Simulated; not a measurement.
# SiTe2: candidate structures, part 3 of 4

Which of 2 starting structures gives the lowest energy for SiTe2? Each is relaxed alike.

DFT PBE, scalar-relativistic, plane waves, PAW.

### 7 Rough relaxation on the coarse mesh (candidate B)

Input file input.yaml:

```yaml
crystal:
  lattice:
    - [1.9727199418, 1.1389503894, 7.6380730168]
    - [-1.9727199418, 1.1389503894, 7.6380730168]
    - [0.0, -2.2779007788, 7.6380730168]
  atoms:
    - { symbol: Si, position: [0.0, 0.0, 0.0] }
    - { symbol: Te, position: [0.7484, 0.7484, 0.7484] }
    - { symbol: Te, position: [0.5849, 0.5849, 0.5849] }
basis:
  ecutwfc: 420
kpoints:
  mp_grid: { grid: [6, 6, 6] }
hamiltonian:
  xc: pbe
scf:
  occupations: { method: gaussian, width: 0.1 }
  lower_state_search: "off"
output:
  forces: true
  stress: true
  eigenvalues: true
relax:
  adjacent_minimum: "off"
  f_tol: 0.04
  max_steps: 70
  cell: { stress_tol: 0.4 }
```

Run with:

```console
dft run input.yaml --threads 1 --pin off --max-ram 2560MiB --backend cpu --events-out ev --progress --plain --runs-dir out
```

Standard output:

```text
Warning: RAYON_NUM_THREADS=1 ignored (pool sized by the plan → 1); use --threads N
basis.fft_grid_basis auto: the FFT boxes are laid along the combinations [[1, 0, -1], [0, 1, -1], [0, 0, 1]] of the cell's own vectors, 3.945, 3.945 and 7.971 Å long. The dense box has 27×27×54 points. Along the cell's own vectors, as sized, it would have 54×54×54, 4.00 times as many. Of the 6 symmetry operations that the crystal satisfies within crystal.symmetry.tolerance (time reversal apart; of a slab, those that keep its plane) the dense box along the cell's own vectors carries 6, and the one as laid loses 4 of those. basis.fft_grid_basis: typed keeps the cell's own vectors: state it where this run's energies or levels are differenced outside the engine with another run's, or held beside a run that keeps those vectors.
Engine: dft, aarch64-unknown-linux-gnu
Pseudopotentials: kind: paw
Pseudopotential: Si, paw, valence charge 4, recommended cutoff 420 eV (normal), Si.paw
Pseudopotential: Te, paw, valence charge 16, recommended cutoff 420 eV (normal), Te.paw
Functional definition: PBE
  parameter kappa = 0.804
  parameter beta = 0.06672455060314922
  exchange = pbe_x(kappa = kappa, mu = beta*pi^2/3)
  correlation = pbe_c(beta = beta)
Crystal: 3 atoms, lattice volume = 102.969 Å³
Basis set: ecut = 420 eV, 2035 PW (Γ), FFT grids on a1−a3, a2−a3, a3, exchange–correlation on 54×54×108 points (8 copies of the dense FFT grid, shifted against one another)
Bands: 22, of which v1, the nominal top of the filled ones, is band 18 counted from 1 (17 counted from 0)
Symmetry: 6 space group operations
Space group: R3m (ITA 160), of the structure as read, at distance tolerance 4.7e-5 Å
k-points: 32 of 216 (time reversal used)
Non-local potential: Si, projectors of the file, l = 0: 2, l = 1: 2, l = 2: 2
Non-local potential: Te, projectors of the file, l = 0: 2, l = 1: 2, l = 2: 2, l = 3: 2
PAW form: soft (Blöchl's): semilocal exchange-correlation on the pseudo side does not see the compensation charge
PAW one-centre angular grid: Si, 110 points (default); XC on 64 Gauss nodes
PAW one-centre angular grid: Te, 590 points (default); XC on 64 Gauss nodes
Initial density: superposition of atomic densities (neutral atoms: chi_scale 0, normalization atom), corrected by the library's trained network
Initial wavefunctions: pseudopotential atomic-orbital guess
Functional: x = pbe(κ = 0.804, μ = 0.2195149727645171), c = pbe(β = 0.06672455060314922)
SCF iter   1: F=—  HF=-14594.472462 eV  |F-HF|=—  |Δ(HF+E_count)|=         —  Δρ=1.99e-3  dr2=4.38e-3  ethr=1.77e-3  ⟨swp⟩=6.3  Hψ=3462  notcnv=0
preconditioner: auto → LDOS  [metal: Δε(μ)=0.008 eV  Ē_g=7.161 eV  σ=0.100 eV  W_gap=0.05  n_scr=22 (ndim 8)  ℏωp=14.6 eV  f_vac=0.046  D(μ)=4.22/eV (n_scr^D=36)  β→1.0]
SCF iter   2: F=—  HF=-14594.473021 eV  |F-HF|=—  |Δ(HF+E_count)|=   5.60e-4  Δρ=7.32e-4  dr2=6.98e-4  ethr=1.22e-5  ⟨swp⟩=2.2  Hψ=1543  notcnv=0
SCF iter   3: F=—  HF=-14594.473017 eV  |F-HF|=—  |Δ(HF+E_count)|=   4.61e-6  Δρ=4.86e-4  dr2=2.78e-4  ethr=1.94e-6  ⟨swp⟩=2.0  Hψ=1272  notcnv=0
SCF iter   4: F=—  HF=-14594.472927 eV  |F-HF|=—  |Δ(HF+E_count)|=   9.00e-5  Δρ=1.13e-4  dr2=2.10e-5  ethr=7.71e-7  ⟨swp⟩=2.0  Hψ=1270  notcnv=0
SCF iter   5: F=—  HF=-14594.472925 eV  |F-HF|=—  |Δ(HF+E_count)|=   1.82e-6  Δρ=3.85e-5  dr2=3.22e-6  ethr=5.84e-8  ⟨swp⟩=2.0  Hψ=1272  notcnv=0
SCF iter   6: F=—  HF=-14594.472924 eV  |F-HF|=—  |Δ(HF+E_count)|=   4.03e-7  Δρ=8.58e-6  dr2=1.50e-7  ethr=8.93e-9  ⟨swp⟩=3.0  Hψ=1332  notcnv=0
SCF iter   7: F=-14594.472925 eV  HF=-14594.472925 eV  |F-HF|=1.80e-8  |Δ(HF+E_count)|=   9.43e-8  Δρ=2.40e-6  dr2=2.53e-8  ethr=2.78e-10  ⟨swp⟩=6.8  Hψ=2962  notcnv=0
SCF 1 converged in 7 iterations: F = -14594.472925 eV  dr2 = 2.53e-8
relax step   1: F+E_penalty+E_count = -14594.47292452 eV  Δ(F+E_penalty+E_count) = +0.000e0 eV  max|allowed force component| = 6.129e-1 eV/Å  Δτ_max = 0.0000 Å  P = -5.399 GPa  Ω = 102.969 Å³  (7 SCF iters, dr2 threshold 1.00e-7 eV, accepted)
Crystal: 3 atoms, lattice volume = 89.806 Å³
Basis set: ecut = 420 eV, 1771 PW (Γ), FFT grids on a1−a3, a2−a3, a3, exchange–correlation on 54×54×108 points (8 copies of the dense FFT grid, shifted against one another)
Initial density: handed on by an earlier stage of this run
Initial wavefunctions: those handed on with the density
iter 1 solved again at ethr=1.76e-4 eV; its pass at ethr=3.10e-3 eV (dr2=6.34e-2 eV) is discarded
SCF iter   1: F=—  HF=-14594.793677 eV  |F-HF|=—  |Δ(HF+E_count)|=         —  Δρ=4.47e-3  dr2=6.55e-2  ethr=1.76e-4  ⟨swp⟩=1.6  Hψ=4145  notcnv=0
preconditioner: auto → LDOS  [metal: Δε(μ)=0.020 eV  Ē_g=7.763 eV  σ=0.100 eV  W_gap=0.11  n_scr=22 (ndim 8)  ℏωp=15.7 eV  f_vac=0.021  D(μ)=3.49/eV (n_scr^D=30)  β→1.0]
SCF iter   2: F=—  HF=-14594.783149 eV  |F-HF|=—  |Δ(HF+E_count)|=   1.05e-2  Δρ=1.84e-3  dr2=4.71e-3  ethr=1.76e-4  ⟨swp⟩=2.0  Hψ=952  notcnv=0
SCF iter   3: F=—  HF=-14594.783294 eV  |F-HF|=—  |Δ(HF+E_count)|=   1.45e-4  Δρ=1.60e-3  dr2=4.01e-3  ethr=1.31e-5  ⟨swp⟩=2.0  Hψ=1277  notcnv=0
SCF iter   4: F=—  HF=-14594.782207 eV  |F-HF|=—  |Δ(HF+E_count)|=   1.09e-3  Δρ=2.28e-4  dr2=5.84e-5  ethr=1.12e-5  ⟨swp⟩=2.0  Hψ=1277  notcnv=0
SCF iter   5: F=—  HF=-14594.782207 eV  |F-HF|=—  |Δ(HF+E_count)|=   3.71e-7  Δρ=3.17e-5  dr2=7.68e-7  ethr=1.62e-7  ⟨swp⟩=2.6  Hψ=1109  notcnv=0
SCF iter   6: F=-14594.782207 eV  HF=-14594.782207 eV  |F-HF|=2.10e-8  |Δ(HF+E_count)|=   7.43e-7  Δρ=7.88e-6  dr2=8.82e-8  ethr=8.33e-10  ⟨swp⟩=7.9  Hψ=3304  notcnv=0
SCF 2 converged in 6 iterations: F = -14594.782207 eV  dr2 = 8.82e-8
relax step   2: F+E_penalty+E_count = -14594.78220733 eV  Δ(F+E_penalty+E_count) = -3.093e-1 eV  max|allowed force component| = 5.943e-2 eV/Å  Δτ_max = 0.0035 Å  P = -1.457 GPa  Ω = 89.806 Å³  energy of the carried Pulay correction = +1.594e-3 eV  (6 SCF iters, dr2 threshold 3.00e-7 eV, accepted)
Crystal: 3 atoms, lattice volume = 79.863 Å³
Basis set: ecut = 420 eV, 1529 PW (Γ), FFT grids on a1−a3, a2−a3, a3, exchange–correlation on 54×54×108 points (8 copies of the dense FFT grid, shifted against one another)
iter 1 solved again at ethr=1.56e-4 eV; its pass at ethr=3.10e-3 eV (dr2=5.63e-2 eV) is discarded
SCF iter   1: F=—  HF=-14594.850233 eV  |F-HF|=—  |Δ(HF+E_count)|=         —  Δρ=4.61e-3  dr2=5.68e-2  ethr=1.56e-4  ⟨swp⟩=1.1  Hψ=4567  notcnv=0
preconditioner: auto → Kerker (q_TF=auto, 2.389 Å⁻¹)  [metal: Δε(μ)=0.023 eV  Ē_g=8.028 eV  σ=0.100 eV  W_gap=0.13  n_scr=22 (ndim 8)  ℏωp=16.6 eV  f_vac=0.001  D(μ)=3.68/eV (n_scr^D=30)]
SCF iter   2: F=—  HF=-14594.842894 eV  |F-HF|=—  |Δ(HF+E_count)|=   7.34e-3  Δρ=2.48e-3  dr2=1.78e-2  ethr=1.56e-4  ⟨swp⟩=1.0  Hψ=704  notcnv=0
SCF iter   3: F=—  HF=-14594.840079 eV  |F-HF|=—  |Δ(HF+E_count)|=   2.82e-3  Δρ=5.65e-4  dr2=9.11e-4  ethr=4.95e-5  ⟨swp⟩=2.0  Hψ=823  notcnv=0
SCF iter   4: F=—  HF=-14594.839975 eV  |F-HF|=—  |Δ(HF+E_count)|=   1.04e-4  Δρ=2.20e-4  dr2=1.27e-4  ethr=2.53e-6  ⟨swp⟩=2.1  Hψ=871  notcnv=0
SCF iter   5: F=—  HF=-14594.839965 eV  |F-HF|=—  |Δ(HF+E_count)|=   1.04e-5  Δρ=8.12e-5  dr2=1.84e-5  ethr=3.53e-7  ⟨swp⟩=2.3  Hψ=914  notcnv=0
SCF iter   6: F=—  HF=-14594.839967 eV  |F-HF|=—  |Δ(HF+E_count)|=   2.39e-6  Δρ=2.65e-5  dr2=7.63e-7  ethr=5.11e-8  ⟨swp⟩=2.0  Hψ=890  notcnv=0
SCF iter   7: F=-14594.839967 eV  HF=-14594.839967 eV  |F-HF|=1.27e-8  |Δ(HF+E_count)|=   3.73e-7  Δρ=1.04e-5  dr2=9.72e-8  ethr=8.33e-10  ⟨swp⟩=7.0  Hψ=3194  notcnv=0
SCF 3 converged in 7 iterations: F = -14594.839967 eV  dr2 = 9.72e-8
relax step   3: F+E_penalty+E_count = -14594.83996746 eV  Δ(F+E_penalty+E_count) = -5.776e-2 eV  max|allowed force component| = 1.217e-1 eV/Å  Δτ_max = 0.1508 Å  P = +0.789 GPa  Ω = 79.863 Å³  energy of the carried Pulay correction = +2.952e-3 eV  (7 SCF iters, dr2 threshold 3.00e-7 eV, accepted)
[... 10 lines left out ...]
relax step   4: F+E_penalty+E_count = -14594.85016272 eV  Δ(F+E_penalty+E_count) = -1.020e-2 eV  max|allowed force component| = 8.609e-2 eV/Å  Δτ_max = 0.0282 Å  P = +0.030 GPa  Ω = 80.215 Å³  energy of the carried Pulay correction = +2.901e-3 eV  (5 SCF iters, dr2 threshold 3.00e-7 eV, accepted)
[... 11 lines left out ...]
relax step   5: F+E_penalty+E_count = -14594.90458553 eV  Δ(F+E_penalty+E_count) = -5.442e-2 eV  max|allowed force component| = 1.139e-1 eV/Å  Δτ_max = 0.0709 Å  P = -1.354 GPa  Ω = 81.834 Å³  energy of the carried Pulay correction = +2.671e-3 eV  (6 SCF iters, dr2 threshold 3.00e-7 eV, accepted)
[... 11 lines left out ...]
relax step   6: F+E_penalty+E_count = -14594.93817920 eV  Δ(F+E_penalty+E_count) = -3.359e-2 eV  max|allowed force component| = 9.407e-2 eV/Å  Δτ_max = 0.0915 Å  P = +0.625 GPa  Ω = 78.222 Å³  energy of the carried Pulay correction = +3.190e-3 eV  (6 SCF iters, dr2 threshold 3.00e-7 eV, accepted)
[... 11 lines left out ...]
relax step   7: F+E_penalty+E_count = -14594.89955162 eV  Δ(F+E_penalty+E_count) = +3.863e-2 eV  max|allowed force component| = 1.002e-1 eV/Å  Δτ_max = 0.0529 Å  P = +0.873 GPa  Ω = 79.622 Å³  energy of the carried Pulay correction = +2.987e-3 eV  (6 SCF iters, dr2 threshold 3.00e-7 eV, rejected (line search))
[... 13 lines left out ...]
relax step   8: F+E_penalty+E_count = -14594.92174751 eV  Δ(F+E_penalty+E_count) = +1.643e-2 eV  max|allowed force component| = 4.329e-1 eV/Å  Δτ_max = 0.0844 Å  P = -0.140 GPa  Ω = 81.154 Å³  energy of the carried Pulay correction = +2.767e-3 eV  (8 SCF iters, rejected (line search))
[... 13 lines left out ...]
relax step   9: F+E_penalty+E_count = -14594.94618102 eV  Δ(F+E_penalty+E_count) = -8.002e-3 eV  max|allowed force component| = 1.965e-2 eV/Å  Δτ_max = 0.0056 Å  P = +0.172 GPa  Ω = 79.247 Å³  energy of the carried Pulay correction = +3.041e-3 eV  (8 SCF iters, accepted)
Basis set: ecut = 420 eV, 1545 PW (Γ), FFT grids on a1−a3, a2−a3, a3, exchange–correlation on 54×54×90 points (8 copies of the dense FFT grid, shifted against one another)
Initial wavefunctions: pseudopotential atomic-orbital guess (no wavefunctions were taken with the density)
iter 1 solved again at ethr=5.35e-7 eV; its pass at ethr=3.10e-3 eV (dr2=1.93e-4 eV) is discarded
SCF iter   1: F=—  HF=-14594.944529 eV  |F-HF|=—  |Δ(HF+E_count)|=         —  Δρ=1.16e-4  dr2=1.43e-6  ethr=5.35e-7  ⟨swp⟩=3.0  Hψ=5261  notcnv=0
preconditioner: auto → Kerker (q_TF=auto, 2.392 Å⁻¹)  [metal: Δε(μ)=0.027 eV  Ē_g=7.951 eV  σ=0.100 eV  W_gap=0.15  n_scr=22 (ndim 8)  ℏωp=16.7 eV  f_vac=0.000  D(μ)=1.74/eV (n_scr^D=8)]
SCF iter   2: F=—  HF=-14594.944533 eV  |F-HF|=—  |Δ(HF+E_count)|=   3.71e-6  Δρ=5.94e-5  dr2=3.93e-7  ethr=3.97e-9  ⟨swp⟩=2.0  Hψ=1260  notcnv=0
SCF iter   3: F=—  HF=-14594.944534 eV  |F-HF|=—  |Δ(HF+E_count)|=   1.11e-6  Δρ=1.26e-5  dr2=3.36e-8  ethr=1.09e-9  ⟨swp⟩=2.0  Hψ=1268  notcnv=0
SCF iter   4: F=-14594.944534 eV  HF=-14594.944534 eV  |F-HF|=4.40e-10  |Δ(HF+E_count)|=   3.95e-8  Δρ=1.08e-6  dr2=8.26e-10  ethr=5.33e-12  ⟨swp⟩=4.5  Hψ=3502  notcnv=0
SCF 10 converged in 4 iterations: F = -14594.944534 eV  dr2 = 8.26e-10
relax step  10: F+E_penalty+E_count = -14594.94453435 eV  Δ(F+E_penalty+E_count) = +1.647e-3 eV  max|allowed force component| = 1.968e-2 eV/Å  Δτ_max = 0.0000 Å  P = +0.162 GPa  Ω = 79.247 Å³  stress off target by 3.19e-1 GPa  SCF on the basis re-selected at this cell (its energy is not comparable with the rows above)  (4 SCF iters)
basis re-selected at this cell: Δ(F+E_penalty+E_count) = +1.647e-3 eV, ΔP = -0.010 GPa vs the last step (what re-selecting the basis moved, of the pressure what is left beyond the Pulay correction that the steps carried, after the strain that the cell walked since its last selection, with what the two solves' SCF thresholds leave and, on support functions, any second-order correction that the steps lacked; it is no measure of the basis error at this ecutwfc). The dense FFT grid was sized anew with the basis: this SCF ran on 27×27×45 points, the steps before it on 27×27×54, so part of this shift can come from that change (see relax.cell in the input reference). This SCF's stress stands 3.19e-1 GPa from its target on what of the cell is left free (relax.cell.stress_tol is 4.00e-1 GPa) and its largest allowed force component is 1.97e-2 eV/Å (relax.f_tol is 4.00e-2 eV/Å): within both
SCF converged after 4 iterations
Free energy (F): -14594.944534 eV
Harris-Foulkes:  -14594.944534 eV  (|F-HF|=4.40e-10)
Internal energy: -14594.935827 eV  (E = F + TS)
E sigma→0 (E₀):  -14594.940180 eV
Entropy (-TS):   -0.008708 eV (-2.903 meV/atom)
Fermi energy:    9.674319 eV
--- Per-component energies (eV) ---
  E_band       = -482.376325
  E_kinetic    = 399.190275
  E_local      = -2485.480186  (includes V_loc(G=0)·N_el)
  E_nonlocal   = -595.349925
  E_hartree    = 1607.370531
  E_xc         = -303.275601
  E_vxc        = -254.326407  (∫ρ·V_xc dr)
  E_paw        = -9836.320967  (= ΣΔE_a)
  E_vpaw       = -761.151900  (= ΣTr[D̂ρ^β])
  E_aug_tail   = -0.000333  (compensation charges beyond the density's cutoff)
  E_ewald      = -3381.069620
  E_smearing   = -0.008708  (= −TS)
  E_closure    = 0.000000  (closes the sum)
  Σ components = -14594.944534   (vs F -14594.944534, Δ=0.00e0)
--- Forces (eV/Å), atoms counted from 1 ---
  atom   1  Si    -0.00000000     0.00000000     0.00027583
  atom   2  Te     0.00000000     0.00000000    -0.01968045
  atom   3  Te     0.00000000    -0.00000000     0.01940323
  max |Σ_I F_I| component: 1.38e-6 eV/Å
--- Stress (GPa, compression-positive) ---
        0.319301       0.000000      -0.000000
        0.000000       0.319301      -0.000000
       -0.000000      -0.000000      -0.153242
  P = ⅓ Tr σ = 0.1618 GPa (1.618 kbar)
--- Band table (eV; the first three rows and the last of 32) ---
  k-point 0: bands = ["-27.4950", "-27.4769", "-27.4769", "-27.4567", "-27.4425", "-27.4425", "-27.4331", "-27.4331", "-27.3946", "-27.3946", "-3.9394", "-1.4438", "1.8081", "8.7194", "8.7194", "9.2563", "9.3926", "9.4731", "9.4731", "12.0344", "12.0344", "14.1558"]
  k-point 1: bands = ["-27.4943", "-27.4777", "-27.4771", "-27.4558", "-27.4419", "-27.4411", "-27.4339", "-27.4330", "-27.3946", "-27.3931", "-3.6345", "-1.2818", "2.1123", "6.1507", "7.4230", "8.1766", "9.0318", "10.1198", "10.6346", "12.1168", "12.7813", "13.4407"]
  k-point 2: bands = ["-27.4931", "-27.4793", "-27.4776", "-27.4543", "-27.4404", "-27.4385", "-27.4358", "-27.4324", "-27.3946", "-27.3900", "-2.8183", "-0.9113", "2.2830", "4.3988", "5.7122", "7.4916", "8.2880", "8.7379", "10.2172", "11.2706", "13.2807", "13.7474"]
  k-point 31: bands = ["-27.4955", "-27.4777", "-27.4777", "-27.4561", "-27.4423", "-27.4423", "-27.4325", "-27.4325", "-27.3947", "-27.3947", "-3.1915", "-2.9269", "4.1989", "6.0194", "8.3138", "8.3138", "10.2850", "10.2850", "10.9736", "11.7150", "11.7150", "12.9396"]
--- Relaxed structure (9 steps of the walk, 7 accepted, 1 SCFs on fresh bases) ---
  F+E_penalty+E_count = -14594.94453435 eV   max|allowed force component| = 1.968e-2 eV/Å   (the final SCF, on the basis selected at the relaxed cell)
  cell:  # Å, volume = 79.2474 Å³
    - [1.9335587005528123, 1.1163406362581094, 6.118987921715608]
    - [-1.9335587005528123, 1.1163406362581094, 6.118987921715608]
    - [8.043959934737615e-34, -2.232681272516219, 6.118987921715608]
  atoms:
    - { symbol: Si, position: [0.0008242261201964818, 0.0008242261201964818, 0.0008242261201964818] }
    - { symbol: Te, position: [0.7623797927125469, 0.7623797927125469, 0.7623797927125469] }
    - { symbol: Te, position: [0.5700959811672562, 0.5700959811672562, 0.5700959811672562] }
```

Wall time 80 s (1 thread of Arm Neoverse V1, shared host); peak memory 0.4 GiB.

Step by step:

| step | energy from step 1 (eV/cell) | largest force component (eV/Å) | pressure (GPa) | volume (Å³) |
| --- | --- | --- | --- | --- |
| 1 | 0.0000 | 0.6129 | -5.40 | 102.97 |
| 2 | -0.3093 | 0.0594 | -1.46 | 89.81 |
| 3 | -0.3670 | 0.1217 | 0.79 | 79.86 |
| 4 | -0.3772 | 0.0861 | 0.03 | 80.21 |
| 5 | -0.4317 | 0.1139 | -1.35 | 81.83 |
| 6 | -0.4653 | 0.0941 | 0.62 | 78.22 |
| 7 | -0.4266 | 0.1002 | 0.87 | 79.62 |
| 8 | -0.4488 | 0.4329 | -0.14 | 81.15 |
| 9 | -0.4733 | 0.0197 | 0.17 | 79.25 |
| 10 | -0.4716 | 0.0197 | 0.16 | 79.25 |

Step 1 is the start. Step 10 repeats the geometry before it on a plane-wave basis chosen anew for that cell, so its energy need not be comparable with the rows above. Steps 7, 8 were tried and not accepted.

Lengths and angles in the start's conventional setting:

|  | before | after | change |
| --- | --- | --- | --- |
| a (Å) | 3.945 | 3.867 | -2.0 % |
| b (Å) | 3.945 | 3.867 | -2.0 % |
| c (Å) | 22.914 | 18.357 | -19.9 % |
| volume (Å³/atom) | 34.32 | 26.42 | -23.0 % |
| shortest distance (Å) | 2.949 | 2.832 | -4.0 % |
| space group (0.01 Å) | R3m | R3m | same |

The run keeps the 6 symmetry operations of the start, so it could not have lowered the symmetry.

[end of part 3 of 4]
